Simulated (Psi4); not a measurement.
# wB97X-V/6-31G(d) (spherical functions) run of C2F6 (hexafluoroethane)

What is the vertical singlet–triplet gap of C2F6 (hexafluoroethane) at wB97X-V/6-31G* (spherical functions)? 

Program for the calculation: Psi4 1.11.

**1. The system as given**

C2F6 has 8 atoms, charge 0, and is taken as a singlet. As SMILES, `FC(F)(F)C(F)(F)F`. The coordinates come from a PBE0-D4/def2-TZVP relaxation.

Bond lengths: F1–C2 1.325 Å, C2–F3 1.325 Å, C2–F4 1.325 Å, C2–C5 1.549 Å, C5–F6 1.325 Å, C5–F7 1.325 Å, C5–F8 1.325 Å. Some angles: F1–C2–F3 109.1°, F1–C2–F4 109.1°, F1–C2–C5 109.8°, F3–C2–F4 109.1°, F3–C2–C5 109.8°, F4–C2–C5 109.8°, C2–C5–F6 109.8°, C2–C5–F7 109.8°, C2–C5–F8 109.8°, F6–C5–F7 109.1°.

**2. The energy at wB97X-V/6-31G(d) (spherical functions)**

Input file c2f6.xyz:

```xyz
8
C2F6
F      1.065570    -0.767260     1.152000
C      0.662650    -0.397300    -0.054910
F      1.596070     0.361280    -0.610920
F      0.478560    -1.476610    -0.801220
C     -0.662670     0.397270     0.054890
F     -0.477000     1.479670     0.796360
F     -1.068680     0.762200    -1.152500
F     -1.594500    -0.359250     0.616310
```

Input file run_ase.py:

```python
import numpy as np
from ase.calculators.psi4 import Psi4
from ase.io import read

atoms = read('c2f6.xyz')
calc = Psi4(atoms=atoms, method='wb97x-v', basis='6-31G*', memory='2200MB', num_threads=1, charge=0, multiplicity=1, label='c2f6', reference='rks')
calc.psi4.set_options({'puream': True, 'e_convergence': 1e-09, 'd_convergence': 1e-08, 'scf_type': 'pk', 'dft_radial_points': 99, 'dft_spherical_points': 590})
atoms.calc = calc

print(f'energy: {atoms.get_potential_energy():.6f} eV')
```

The run is started by

```console
$ python run_ase.py
```

c2f6.dat:

```text
[...]
  Running in c1 symmetry.
[...]
  Nuclear repulsion =  464.042411859137815
[...]
  Multiplicity = 1
[...]
  Nalpha       = 33
  Nbeta        = 33
[...]
    Number of basis functions: 112
[...]
   @RKS iter   1:  -674.88752946331681   -2.13688e-01   6.08613e-03 ADIIS/DIIS
[...]
   @RKS iter  11:  -675.04790303945651   -4.54747e-13   4.34001e-10 DIIS
[...]
    Orbital Energies [Eh]
    ---------------------
    Doubly Occupied:
       1A    -24.828155     2A    -24.828153     3A    -24.828135
       4A    -24.828132     5A    -24.828102     6A    -24.828098
       7A    -10.556180     8A    -10.556084     9A     -1.486904
      10A     -1.461859    11A     -1.385690    12A     -1.385685
      13A     -1.374452    14A     -1.374447    15A     -0.919696
      16A     -0.817987    17A     -0.766881    18A     -0.746559
      19A     -0.746557    20A     -0.714986    21A     -0.714984
      22A     -0.619156    23A     -0.604175    24A     -0.604175
      25A     -0.593719    26A     -0.593719    27A     -0.572680
      28A     -0.572678    29A     -0.547107    30A     -0.547105
      31A     -0.540801    32A     -0.533484    33A     -0.484933
[...]
  @RKS Final Energy:  -675.04790303945651
   => Energetics <=
    Nuclear Repulsion Energy =            464.0424118591378146
    One-Electron Energy =               -1860.8371014929984995
    Two-Electron Energy =                 774.5542377128587077
    DFT Exchange-Correlation Energy =     -53.0752079704399691
    Empirical Dispersion Energy =           0.0000000000000000
    VV10 Nonlocal Energy =                  0.2677568519854774
    Total Energy =                       -675.0479030394565143
[...]
 Multipole Moments:
 ------------------------------------------------------------------------------------
     Multipole            Electronic (a.u.)      Nuclear  (a.u.)        Total (a.u.)
 ------------------------------------------------------------------------------------
 L = 1.  Multiply by 2.5417464519 to convert [e a0] to [Debye]
 Dipole X            :         -0.0000389           -0.0000131           -0.0000521
 Dipole Y            :         -0.0000534           -0.0000197           -0.0000731
 Dipole Z            :         -0.0000464           -0.0000148           -0.0000612
 Magnitude           :                                                    0.0001087
[...]
```

Standard output:

```text
energy: -18368.989075 eV
```

Run time: 79 s. Hardware: 1 thread of Intel Xeon 6975P-C (Granite Rapids), shared host; peak memory 0.99 GiB.

**3. The triplet**

Input file calc.dat:

```
memory 2.2 GB

molecule system {
  0 3
  F      2.01363547    -1.44991127     2.17696450
  C      1.25222702    -0.75078819    -0.10376486
  F      3.01613518     0.68272025    -1.15447148
  F      0.90434733    -2.79038849    -1.51408637
  C     -1.25226481     0.75073150     0.10372707
  F     -0.90139936     2.79617105     1.50490230
  F     -2.01951251     1.44034925    -2.17790936
  F     -3.01316831    -0.67888411     1.16465711
  units au
  symmetry c1
}

set {
  reference            uks
  puream               true
  e_convergence        1e-09
  d_convergence        1e-08
  scf_type             pk
  dft_radial_points    99
  dft_spherical_points 590
  maxiter              100
}

energy_value, wavefunction = energy('wb97x-v/6-31G*', return_wfn=True)
```

The run is started by

```console
$ psi4 -n 1 calc.dat calc.out
```

calc.out:

```text
[...]
  Running in c1 symmetry.
[...]
  Nuclear repulsion =  464.042411905118286
[...]
  Multiplicity = 3
[...]
  Nalpha       = 34
  Nbeta        = 32
[...]
    Number of basis functions: 112
[...]
   @UKS iter   1:  -674.49433850516937    1.79503e-01   5.59960e-03 ADIIS/DIIS
[...]
   @UKS iter  75:  -674.63203629912709   -1.70530e-12   4.97083e-09 DIIS
[...]
   @S^2 Observed:                2.003576521E+00
[...]
    Orbital Energies [Eh]
    ---------------------
    Alpha Occupied:
       1A    -24.837687     2A    -24.837622     3A    -24.836254
       4A    -24.836186     5A    -24.824061     6A    -24.824036
       7A    -10.548099     8A    -10.547926     9A     -1.491852
      10A     -1.466076    11A     -1.393566    12A     -1.391026
      13A     -1.382576    14A     -1.380132    15A     -0.947045
      16A     -0.823173    17A     -0.773888    18A     -0.761608
      19A     -0.754280    20A     -0.723816    21A     -0.721087
      22A     -0.632539    23A     -0.615507    24A     -0.613963
      25A     -0.603894    26A     -0.603283    27A     -0.579030
      28A     -0.577110    29A     -0.556327    30A     -0.555117
      31A     -0.546126    32A     -0.539466    33A     -0.515823
      34A     -0.076667
[...]
  @UKS Final Energy:  -674.63203629912709
   => Energetics <=
    Nuclear Repulsion Energy =            464.0424119051182856
    One-Electron Energy =               -1860.4989653091308810
    Two-Electron Energy =                 774.6075184966232428
    DFT Exchange-Correlation Energy =     -53.0501293737864330
    Empirical Dispersion Energy =           0.0000000000000000
    VV10 Nonlocal Energy =                  0.2671279820486258
    Total Energy =                       -674.6320362991270940
[...]
 Multipole Moments:
 ------------------------------------------------------------------------------------
     Multipole            Electronic (a.u.)      Nuclear  (a.u.)        Total (a.u.)
 ------------------------------------------------------------------------------------
 L = 1.  Multiply by 2.5417464519 to convert [e a0] to [Debye]
 Dipole X            :          0.0000254           -0.0000131            0.0000122
 Dipole Y            :          0.0000482           -0.0000197            0.0000285
 Dipole Z            :          0.0002145           -0.0000148            0.0001998
 Magnitude           :                                                    0.0002022
[...]
```

Run time: 8.6 min. Hardware: 1 thread of Intel Xeon 6975P-C (Granite Rapids), shared host; peak memory 0.99 GiB.

**4. Outcome**

Level: wB97X-V/6-31G* (spherical functions).

```
                                        quantity          value
                           singlet: total energy  -675.04790 Eh
                          singlet: dipole moment         0.00 D
                            singlet: HOMO energy      -13.20 eV
                            singlet: LUMO energy        5.58 eV
                          singlet: HOMO–LUMO gap       18.78 eV
                           triplet: total energy  -674.63204 Eh
                          triplet: dipole moment         0.00 D
     triplet: HOMO energy (highest over α and β)       -2.09 eV
                                   triplet: ⟨S²⟩          2.004
vertical energy of the triplet above the singlet      11.316 eV
```

At this shape the triplet lies 11.32 eV (1092 kJ/mol) above the singlet.
